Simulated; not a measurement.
# ZnCAs2: the cell at several levels of theory

Cell and atoms of an ordered 4-atom cell of ZnCAs2 on the zincblende lattice (R3m) are relaxed in turn with PBE and r2SCAN. This is a trial cell built on a prototype, not taken from a measured structure, and it needn't be the compound's ground state.

The runs shown are made with an electronic-structure code. PAW datasets, plane waves, zero pressure. No spin polarisation and no zero-point or thermal motion; the cell was built from a prototype and may be hypothetical.

### Step 1. The structure to begin with

This is the cell as the run starts from it, not yet at rest; its lengths are not the crystal's.

It is trigonal, R3m (No. 160); a = 3.494 Å, c = 17.116 Å in the conventional setting, 15.08 Å³ an atom. Around Zn lie 4 As at 2.14 Å; around C lie 4 As at 2.14 Å; around As lie 1 C at 2.14 Å and 3 Zn at 2.14 Å; around As lie 1 Zn at 2.14 Å and 3 C at 2.14 Å.

Structure file:

```
CELL_PARAMETERS angstrom
1.74689 1.00857 5.70533
-1.74689 1.00857 5.70533
0.00000 -2.01714 5.70533
ATOMIC_POSITIONS crystal
Zn 0.00000 0.00000 0.00000
C 0.50000 0.50000 0.50000
As 0.37500 0.37500 0.37500
As 0.87500 0.87500 0.87500
```

### Step 2. Relaxing with PBE

input.yaml

```yaml
crystal:
  lattice:
    - [1.7468944349, 1.0085699722, 5.7053333333]
    - [-1.7468944349, 1.0085699722, 5.7053333333]
    - [0.0, -2.0171399445, 5.7053333333]
  atoms:
    - { symbol: Zn, position: [1.0, 0.0, 0.0] }
    - { symbol: C, position: [0.5, 0.5, 0.5] }
    - { symbol: As, position: [0.375, 0.375, 0.375] }
    - { symbol: As, position: [0.875, 0.875, 0.875] }
kpoints:
  mp_grid: { grid: [8, 8, 8] }
hamiltonian:
  xc: pbe
scf:
  occupations: { method: fermi_dirac, width: 0.02 }
relax:
  f_tol: 0.005
  cell: {}
```

Run with:

```sh
> dft run input.yaml --threads 2 --pin off --max-ram 2211MiB --backend cpu --events-out ev --progress --plain --runs-dir out
```

Log:

```text
Warning: RAYON_NUM_THREADS=2 ignored (pool sized by the plan → 2); use --threads N
basis.fft_grid_basis auto: the FFT boxes are laid along the combinations [[1, 0, -1], [0, 1, -1], [0, 0, 1]] of the cell's own vectors, 3.494, 3.494 and 6.051 Å long. The dense box has 24×24×45 points. Along the cell's own vectors, as sized, it would have 45×45×45, 3.52 times as many. Of the 6 symmetry operations that the crystal satisfies within crystal.symmetry.tolerance (time reversal apart; of a slab, those that keep its plane) the dense box along the cell's own vectors carries 6, and the one as laid loses 4 of those. basis.fft_grid_basis: typed keeps the cell's own vectors: state it where this run's energies or levels are differenced outside the engine with another run's, or held beside a run that keeps those vectors.
Engine: dft, aarch64-unknown-linux-gnu
Pseudopotentials: kind: paw
Pseudopotential: Zn, paw, valence charge 12, recommended cutoff 420 eV (normal), Zn.paw
Pseudopotential: C, paw, valence charge 4, recommended cutoff 420 eV (normal), C.paw
Pseudopotential: As, paw, valence charge 15, recommended cutoff 420 eV (normal), As.paw
Functional definition: PBE
  parameter kappa = 0.804
  parameter beta = 0.06672455060314922
  exchange = pbe_x(kappa = kappa, mu = beta*pi^2/3)
  correlation = pbe_c(beta = beta)
Crystal: 4 atoms, lattice volume = 60.312 Å³
Basis set: ecut = 420 eV, 1189 PW (Γ), FFT grids on a1−a3, a2−a3, a3, exchange–correlation on 48×48×90 points (8 copies of the dense FFT grid, shifted against one another)
Bands: 28, of which v1, the nominal top of the filled ones, is band 23 counted from 1 (22 counted from 0)
Symmetry: 6 space group operations
Space group: R3m (ITA 160), of the structure as read, at distance tolerance 3.9e-5 Å
k-points: 65 of 512 (time reversal used)
Non-local potential: Zn, projectors of the file, l = 0: 2, l = 1: 2, l = 2: 3, l = 3: 1
Non-local potential: C, projectors of the file, l = 0: 2, l = 1: 2, l = 2: 1
Non-local potential: As, projectors of the file, l = 0: 2, l = 1: 2, l = 2: 3, l = 3: 1
PAW form: soft (Blöchl's): semilocal exchange-correlation on the pseudo side does not see the compensation charge
PAW one-centre angular grid: Zn, 590 points (default); XC on 64 Gauss nodes
PAW one-centre angular grid: C, 110 points (default); XC on 64 Gauss nodes
PAW one-centre angular grid: As, 590 points (default); XC on 64 Gauss nodes
Initial density: superposition of atomic densities (neutral atoms: chi_scale 0, normalization atom), corrected by the library's trained network
Initial wavefunctions: pseudopotential atomic-orbital guess
Functional: x = pbe(κ = 0.804, μ = 0.2195149727645171), c = pbe(β = 0.06672455060314922)
SCF iter   1: F=—  HF=-13277.929296 eV  |F-HF|=—  |Δ(HF+E_count)|=         —  Δρ=4.61e-3  dr2=4.19e-2  ethr=1.77e-3  ⟨swp⟩=6.0  Hψ=8265  notcnv=0
preconditioner: auto → Kerker (q_TF=auto, 2.608 Å⁻¹)  [metal: Δε(μ)=0.038 eV  Ē_g=10.912 eV  σ=0.020 eV  W_gap=0.45  n_scr=22 (ndim 8)  ℏωp=24.4 eV  f_vac=0.009  D(μ)=0.73/eV (n_scr^D=2)]
SCF iter   2: F=—  HF=-13277.923823 eV  |F-HF|=—  |Δ(HF+E_count)|=   5.47e-3  Δρ=2.50e-3  dr2=1.41e-2  ethr=9.11e-5  ⟨swp⟩=2.0  Hψ=2608  notcnv=0  defer=28
SCF iter   3: F=—  HF=-13277.921380 eV  |F-HF|=—  |Δ(HF+E_count)|=   2.44e-3  Δρ=8.81e-4  dr2=1.83e-3  ethr=3.07e-5  ⟨swp⟩=2.1  Hψ=2371  notcnv=0  defer=34
SCF iter   4: F=—  HF=-13277.920950 eV  |F-HF|=—  |Δ(HF+E_count)|=   4.30e-4  Δρ=4.19e-4  dr2=2.47e-4  ethr=3.98e-6  ⟨swp⟩=2.0  Hψ=3572  notcnv=0  defer=34
SCF iter   5: F=—  HF=-13277.920905 eV  |F-HF|=—  |Δ(HF+E_count)|=   4.47e-5  Δρ=2.27e-4  dr2=7.65e-5  ethr=5.36e-7  ⟨swp⟩=2.1  Hψ=2991  notcnv=0  defer=34
SCF iter   6: F=—  HF=-13277.920906 eV  |F-HF|=—  |Δ(HF+E_count)|=   5.18e-7  Δρ=9.08e-5  dr2=7.92e-6  ethr=1.66e-7  ⟨swp⟩=2.0  Hψ=2086  notcnv=0  defer=34
SCF iter   7: F=—  HF=-13277.920911 eV  |F-HF|=—  |Δ(HF+E_count)|=   5.07e-6  Δρ=1.36e-4  dr2=6.93e-6  ethr=1.72e-8  ⟨swp⟩=2.0  Hψ=2596  notcnv=0  defer=34
SCF iter   8: F=—  HF=-13277.920908 eV  |F-HF|=—  |Δ(HF+E_count)|=   3.06e-6  Δρ=2.51e-5  dr2=4.41e-7  ethr=1.51e-8  ⟨swp⟩=2.0  Hψ=2516  notcnv=0  defer=34
SCF iter   9: F=-13277.920908 eV  HF=-13277.920908 eV  |F-HF|=2.95e-9  |Δ(HF+E_count)|=   2.30e-7  Δρ=8.30e-6  dr2=4.25e-8  ethr=2.17e-10  ⟨swp⟩=4.7  Hψ=6858  notcnv=0
SCF 1 converged in 9 iterations: F = -13277.920908 eV  dr2 = 4.25e-8
relax step   1: F+E_penalty+E_count = -13277.92090777 eV  Δ(F+E_penalty+E_count) = +0.000e0 eV  max|allowed force component| = 4.070e0 eV/Å  Δτ_max = 0.0000 Å  P = +23.787 GPa  Ω = 60.312 Å³  (9 SCF iters, dr2 threshold 1.00e-7 eV, accepted)
Crystal: 4 atoms, lattice volume = 67.307 Å³
Basis set: ecut = 420 eV, 1297 PW (Γ), FFT grids on a1−a3, a2−a3, a3, exchange–correlation on 48×48×90 points (8 copies of the dense FFT grid, shifted against one another)
Initial density: handed on by an earlier stage of this run
Initial wavefunctions: those handed on with the density
iter 1 solved again at ethr=7.32e-4 eV; its pass at ethr=3.10e-3 eV (dr2=3.37e-1 eV) is discarded
SCF iter   1: F=—  HF=-13279.217573 eV  |F-HF|=—  |Δ(HF+E_count)|=         —  Δρ=1.81e-2  dr2=3.37e-1  ethr=7.32e-4  ⟨swp⟩=1.0  Hψ=11058  notcnv=0
preconditioner: auto → LDOS  [metal: Δε(μ)=0.019 eV  Ē_g=10.212 eV  σ=0.020 eV  W_gap=0.23  n_scr=22 (ndim 8)  ℏωp=23.1 eV  f_vac=0.037  D(μ)=1.28/eV (n_scr^D=2)  β→1.0]
SCF iter   2: F=—  HF=-13279.203489 eV  |F-HF|=—  |Δ(HF+E_count)|=   1.41e-2  Δρ=1.67e-2  dr2=1.15e-1  ethr=7.32e-4  ⟨swp⟩=3.4  Hψ=3306  notcnv=0
SCF iter   3: F=—  HF=-13279.169926 eV  |F-HF|=—  |Δ(HF+E_count)|=   3.36e-2  Δρ=9.22e-3  dr2=3.15e-2  ethr=2.51e-4  ⟨swp⟩=3.0  Hψ=3673  notcnv=0  defer=36
SCF iter   4: F=—  HF=-13279.155837 eV  |F-HF|=—  |Δ(HF+E_count)|=   1.41e-2  Δρ=2.14e-3  dr2=2.02e-3  ethr=6.84e-5  ⟨swp⟩=2.7  Hψ=2893  notcnv=0  defer=36
SCF iter   5: F=—  HF=-13279.155138 eV  |F-HF|=—  |Δ(HF+E_count)|=   6.98e-4  Δρ=3.51e-4  dr2=8.99e-5  ethr=4.38e-6  ⟨swp⟩=2.0  Hψ=3262  notcnv=0  defer=36
SCF iter   6: F=—  HF=-13279.155141 eV  |F-HF|=—  |Δ(HF+E_count)|=   2.37e-6  Δρ=8.24e-5  dr2=6.22e-6  ethr=1.95e-7  ⟨swp⟩=2.0  Hψ=3225  notcnv=0  defer=36
SCF iter   7: F=—  HF=-13279.155143 eV  |F-HF|=—  |Δ(HF+E_count)|=   2.28e-6  Δρ=3.33e-5  dr2=8.29e-7  ethr=1.35e-8  ⟨swp⟩=2.0  Hψ=3271  notcnv=0  defer=36
SCF iter   8: F=-13279.155144 eV  HF=-13279.155144 eV  |F-HF|=3.12e-8  |Δ(HF+E_count)|=   8.98e-7  Δρ=7.39e-6  dr2=4.35e-8  ethr=8.70e-10  ⟨swp⟩=5.0  Hψ=6869  notcnv=0
SCF 2 converged in 8 iterations: F = -13279.155144 eV  dr2 = 4.35e-8
relax step   2: F+E_penalty+E_count = -13279.15514364 eV  Δ(F+E_penalty+E_count) = -1.234e0 eV  max|allowed force component| = 1.695e0 eV/Å  Δτ_max = 0.1362 Å  P = +6.193 GPa  Ω = 67.307 Å³  energy of the carried Pulay correction = -5.760e-3 eV  (8 SCF iters, dr2 threshold 4.00e-7 eV, accepted)
Crystal: 4 atoms, lattice volume = 70.520 Å³
Basis set: ecut = 420 eV, 1371 PW (Γ), FFT grids on a1−a3, a2−a3, a3, exchange–correlation on 48×48×90 points (8 copies of the dense FFT grid, shifted against one another)
iter 1 solved again at ethr=2.77e-4 eV; its pass at ethr=3.10e-3 eV (dr2=1.27e-1 eV) is discarded
SCF iter   1: F=—  HF=-13279.383238 eV  |F-HF|=—  |Δ(HF+E_count)|=         —  Δρ=1.00e-2  dr2=1.27e-1  ethr=2.77e-4  ⟨swp⟩=1.2  Hψ=10857  notcnv=0
preconditioner: auto → LDOS  [metal: Δε(μ)=0.008 eV  Ē_g=9.918 eV  σ=0.020 eV  W_gap=0.10  n_scr=22 (ndim 8)  ℏωp=22.5 eV  f_vac=0.032  D(μ)=1.68/eV (n_scr^D=10)  β→1.0]
SCF iter   2: F=—  HF=-13279.383284 eV  |F-HF|=—  |Δ(HF+E_count)|=   4.64e-5  Δρ=8.94e-3  dr2=5.02e-2  ethr=2.77e-4  ⟨swp⟩=3.2  Hψ=3169  notcnv=0
SCF iter   3: F=—  HF=-13279.371270 eV  |F-HF|=—  |Δ(HF+E_count)|=   1.20e-2  Δρ=5.32e-3  dr2=1.20e-2  ethr=1.09e-4  ⟨swp⟩=3.0  Hψ=3622  notcnv=0  defer=30
SCF iter   4: F=—  HF=-13279.366198 eV  |F-HF|=—  |Δ(HF+E_count)|=   5.07e-3  Δρ=1.14e-3  dr2=1.41e-3  ethr=2.61e-5  ⟨swp⟩=2.5  Hψ=2837  notcnv=0  defer=31
SCF iter   5: F=—  HF=-13279.365894 eV  |F-HF|=—  |Δ(HF+E_count)|=   3.04e-4  Δρ=2.09e-4  dr2=4.15e-5  ethr=3.07e-6  ⟨swp⟩=2.0  Hψ=2560  notcnv=0  defer=31
SCF iter   6: F=—  HF=-13279.365911 eV  |F-HF|=—  |Δ(HF+E_count)|=   1.70e-5  Δρ=5.06e-5  dr2=2.36e-6  ethr=9.02e-8  ⟨swp⟩=2.0  Hψ=2961  notcnv=0  defer=31
SCF iter   7: F=-13279.365912 eV  HF=-13279.365911 eV  |F-HF|=2.35e-7  |Δ(HF+E_count)|=   8.92e-7  Δρ=2.12e-5  dr2=3.30e-7  ethr=8.70e-10  ⟨swp⟩=5.0  Hψ=8060  notcnv=0
SCF 3 converged in 7 iterations: F = -13279.365912 eV  dr2 = 3.30e-7
relax step   3: F+E_penalty+E_count = -13279.36591164 eV  Δ(F+E_penalty+E_count) = -2.108e-1 eV  max|allowed force component| = 4.730e-1 eV/Å  Δτ_max = 0.1144 Å  P = +1.427 GPa  Ω = 70.520 Å³  energy of the carried Pulay correction = -8.201e-3 eV  (7 SCF iters, dr2 threshold 4.00e-7 eV, accepted)
[... from here on, the SCF cycles and remarks between the steps are left out ...]
relax step   4: F+E_penalty+E_count = -13279.37867823 eV  Δ(F+E_penalty+E_count) = -1.277e-2 eV  max|allowed force component| = 1.017e-1 eV/Å  Δτ_max = 0.0263 Å  P = +0.782 GPa  Ω = 70.964 Å³  energy of the carried Pulay correction = -8.528e-3 eV  (6 SCF iters, dr2 threshold 4.00e-7 eV, accepted)
relax step   5: F+E_penalty+E_count = -13279.37991634 eV  Δ(F+E_penalty+E_count) = -1.238e-3 eV  max|allowed force component| = 6.283e-2 eV/Å  Δτ_max = 0.0060 Å  P = -0.121 GPa  Ω = 71.680 Å³  energy of the carried Pulay correction = -9.053e-3 eV  (6 SCF iters, dr2 threshold 4.00e-7 eV, accepted)
relax step   6: F+E_penalty+E_count = -13279.38026501 eV  Δ(F+E_penalty+E_count) = -3.487e-4 eV  max|allowed force component| = 2.181e-2 eV/Å  Δτ_max = 0.0025 Å  P = -0.018 GPa  Ω = 71.642 Å³  energy of the carried Pulay correction = -9.025e-3 eV  (5 SCF iters, dr2 threshold 2.47e-7 eV, accepted)
relax step   7: F+E_penalty+E_count = -13279.38029182 eV  Δ(F+E_penalty+E_count) = -2.681e-5 eV  max|allowed force component| = 1.379e-3 eV/Å  Δτ_max = 0.0019 Å  P = +0.001 GPa  Ω = 71.647 Å³  energy of the carried Pulay correction = -9.029e-3 eV  (5 SCF iters, dr2 threshold 2.97e-8 eV, accepted)
relax step   8: F+E_penalty+E_count = -13279.39870047 eV  Δ(F+E_penalty+E_count) = -1.841e-2 eV  max|allowed force component| = 5.498e-3 eV/Å  Δτ_max = 0.0000 Å  P = +0.293 GPa  Ω = 71.647 Å³  stress off target by 4.43e-1 GPa  SCF on the basis re-selected at this cell (its energy is not comparable with the rows above)  (8 SCF iters)
relax step   9: F+E_penalty+E_count = -13279.39881241 eV  Δ(F+E_penalty+E_count) = -1.119e-4 eV  max|allowed force component| = 6.915e-3 eV/Å  Δτ_max = 0.0010 Å  P = +0.024 GPa  Ω = 71.878 Å³  energy of the carried Pulay correction = -1.586e-4 eV  (5 SCF iters, dr2 threshold 4.00e-7 eV, accepted)
relax step  10: F+E_penalty+E_count = -13279.39879717 eV  Δ(F+E_penalty+E_count) = +1.525e-5 eV  max|allowed force component| = 6.689e-4 eV/Å  Δτ_max = 0.0005 Å  P = +0.000 GPa  Ω = 71.911 Å³  energy of the carried Pulay correction = -1.816e-4 eV  (5 SCF iters, dr2 threshold 2.99e-9 eV, accepted)
iter 1 solved again at ethr=4.63e-8 eV; its pass at ethr=3.10e-3 eV (dr2=2.13e-5 eV) is discarded
SCF iter   1: F=—  HF=-13279.398916 eV  |F-HF|=—  |Δ(HF+E_count)|=         —  Δρ=5.72e-5  dr2=5.73e-8  ethr=4.63e-8  ⟨swp⟩=2.8  Hψ=12014  notcnv=0
preconditioner: auto → LDOS  [metal: Δε(μ)=0.009 eV  Ē_g=9.833 eV  σ=0.020 eV  W_gap=0.11  n_scr=22 (ndim 8)  ℏωp=22.3 eV  f_vac=0.024  D(μ)=1.64/eV (n_scr^D=10)  β→1.0]
SCF iter   2: F=—  HF=-13279.398963 eV  |F-HF|=—  |Δ(HF+E_count)|=   4.72e-5  Δρ=5.49e-6  dr2=1.88e-8  ethr=1.25e-10  ⟨swp⟩=2.0  Hψ=3300  notcnv=0
SCF iter   3: F=—  HF=-13279.398963 eV  |F-HF|=—  |Δ(HF+E_count)|=   1.53e-9  Δρ=7.00e-6  dr2=2.07e-8  ethr=4.09e-11  ⟨swp⟩=2.0  Hψ=2610  notcnv=0
SCF iter   4: F=—  HF=-13279.398963 eV  |F-HF|=—  |Δ(HF+E_count)|=   5.77e-9  Δρ=1.25e-6  dr2=8.16e-10  ethr=4.09e-11  ⟨swp⟩=2.0  Hψ=2278  notcnv=0
SCF iter   5: F=—  HF=-13279.398963 eV  |F-HF|=—  |Δ(HF+E_count)|=  3.64e-10  Δρ=3.70e-7  dr2=1.10e-10  ethr=1.77e-12  ⟨swp⟩=2.0  Hψ=2528  notcnv=0
SCF iter   6: F=-13279.398963 eV  HF=-13279.398963 eV  |F-HF|=5.46e-12  |Δ(HF+E_count)|=  1.46e-11  Δρ=6.75e-8  dr2=4.92e-12  ethr=1.00e-12  ⟨swp⟩=4.0  Hψ=6452  notcnv=0
SCF 11 converged in 6 iterations: F = -13279.398963 eV  dr2 = 4.92e-12
relax step  11: F+E_penalty+E_count = -13279.39896334 eV  Δ(F+E_penalty+E_count) = -1.662e-4 eV  max|allowed force component| = 6.737e-4 eV/Å  Δτ_max = 0.0000 Å  P = +0.001 GPa  Ω = 71.911 Å³  stress off target by 2.09e-3 GPa  SCF on the basis re-selected at this cell (its energy is not comparable with the rows above)  (6 SCF iters)
basis re-selected at this cell: Δ(F+E_penalty+E_count) = -1.662e-4 eV, ΔP = +0.000 GPa vs the last step (what re-selecting the basis moved, of the pressure what is left beyond the Pulay correction that the steps carried, after the strain that the cell walked since its last selection, with what the two solves' SCF thresholds leave and, on support functions, any second-order correction that the steps lacked; it is no measure of the basis error at this ecutwfc). This SCF's stress stands 2.09e-3 GPa from its target on what of the cell is left free (relax.cell.stress_tol is 5.00e-2 GPa) and its largest allowed force component is 6.74e-4 eV/Å (relax.f_tol is 5.00e-3 eV/Å): within both
SCF converged after 6 iterations
Free energy (F): -13279.398963 eV
Harris-Foulkes:  -13279.398963 eV  (|F-HF|=5.46e-12)
Internal energy: -13279.396787 eV  (E = F + TS)
E sigma→0 (E₀):  -13279.397875 eV
Entropy (-TS):   -0.002176 eV (-0.544 meV/atom)
Fermi energy:    9.311295 eV
--- Per-component energies (eV) ---
  E_band       = -470.076550
  E_kinetic    = 418.738433
  E_local      = -5485.805819  (includes V_loc(G=0)·N_el)
  E_nonlocal   = -703.213547
  E_hartree    = 2750.282629
  E_xc         = -342.411416
  E_vxc        = -268.297591  (∫ρ·V_xc dr)
  E_paw        = -5592.877669  (= ΣΔE_a)
  E_vpaw       = 67.936947  (= ΣTr[D̂ρ^β])
  E_aug_tail   = -0.000334  (compensation charges beyond the density's cutoff)
  E_ewald      = -4324.109063
  E_smearing   = -0.002176  (= −TS)
  E_closure    = 0.000000  (closes the sum)
  Σ components = -13279.398963   (vs F -13279.398963, Δ=0.00e0)
--- Forces (eV/Å), atoms counted from 1 ---
  atom   1  Zn     0.00000000     0.00000000    -0.00009157
  atom   2  C      0.00000000     0.00000000    -0.00067373
  atom   3  As    -0.00000000    -0.00000000     0.00040366
  atom   4  As    -0.00000000    -0.00000000     0.00036169
  max |Σ_I F_I| component: 5.16e-8 eV/Å
--- Stress (GPa, compression-positive) ---
        0.002010       0.000000      -0.000000
        0.000000       0.002010       0.000000
       -0.000000       0.000000      -0.002089
  P = ⅓ Tr σ = 0.0006 GPa (0.006 kbar)
--- Relaxed structure (9 steps of the walk, 9 accepted, 2 SCFs on fresh bases) ---
  F+E_penalty+E_count = -13279.39896334 eV   max|allowed force component| = 6.737e-4 eV/Å   (the final SCF, on the basis selected at the relaxed cell)
  cell:  # Å, volume = 71.9110 Å³
    - [1.8265785903355063, 1.054575640808036, 6.221970040758228]
    - [-1.8265785903355063, 1.054575640808036, 6.221970040758228]
    - [2.5345382538731115e-17, -2.1091512816706, 6.221970040748986]
  atoms:
    - { symbol: Zn, position: [0.998224433051103, -0.0017755669488969672, -0.0017755669488969672] }
    - { symbol: C, position: [0.4950305382835044, 0.49503053828350435, 0.49503053828350435] }
    - { symbol: As, position: [0.3901126165519112, 0.3901126165519112, 0.39011261655191115] }
    - { symbol: As, position: [0.8666324121134816, 0.8666324121134816, 0.8666324121134815] }
```

Run time: 53 s. Hardware: 2 threads of Arm Neoverse V1, shared host; peak memory 0.41 GiB.

Step by step:

| step | energy change (meV/atom) | largest force (eV/Å) | pressure (GPa) | volume (Å³/atom) |
| --- | --- | --- | --- | --- |
| 1 | 0.0 | 4.0700 | 23.79 | 15.078 |
| 2 | -308.6 | 1.6951 | 6.19 | 16.827 |
| 3 | -361.3 | 0.4730 | 1.43 | 17.630 |
| 4 | -364.4 | 0.1017 | 0.78 | 17.741 |
| 5 | -364.8 | 0.0628 | -0.12 | 17.920 |
| 6 | -364.8 | 0.0218 | -0.02 | 17.910 |
| 7 | -364.8 | 0.0014 | 0.00 | 17.912 |
| 8 | -369.4 | 0.0055 | 0.29 | 17.912 |
| 9 | -369.5 | 0.0069 | 0.02 | 17.969 |
| 10 | -369.5 | 0.0007 | 0.00 | 17.978 |
| 11 | -369.5 | 0.0007 | 0.00 | 17.978 |

Step 8 solves the same cell on a plane-wave basis chosen anew, so the energy can jump there without a move.

The table lists every geometry solved, with passes on a fresh basis, whose energies don't compare exactly with the rows above.

```
                       before   after    change
                a (Å)   3.494   3.653   +4.56 %
                c (Å)  17.116  18.666   +9.06 %
     volume (Å³/atom)  15.078  17.978  +19.23 %
shortest distance (Å)   2.139   1.958   -8.47 %
          space group     R3m     R3m      same
```

(Part 1 of 2 ends here.)
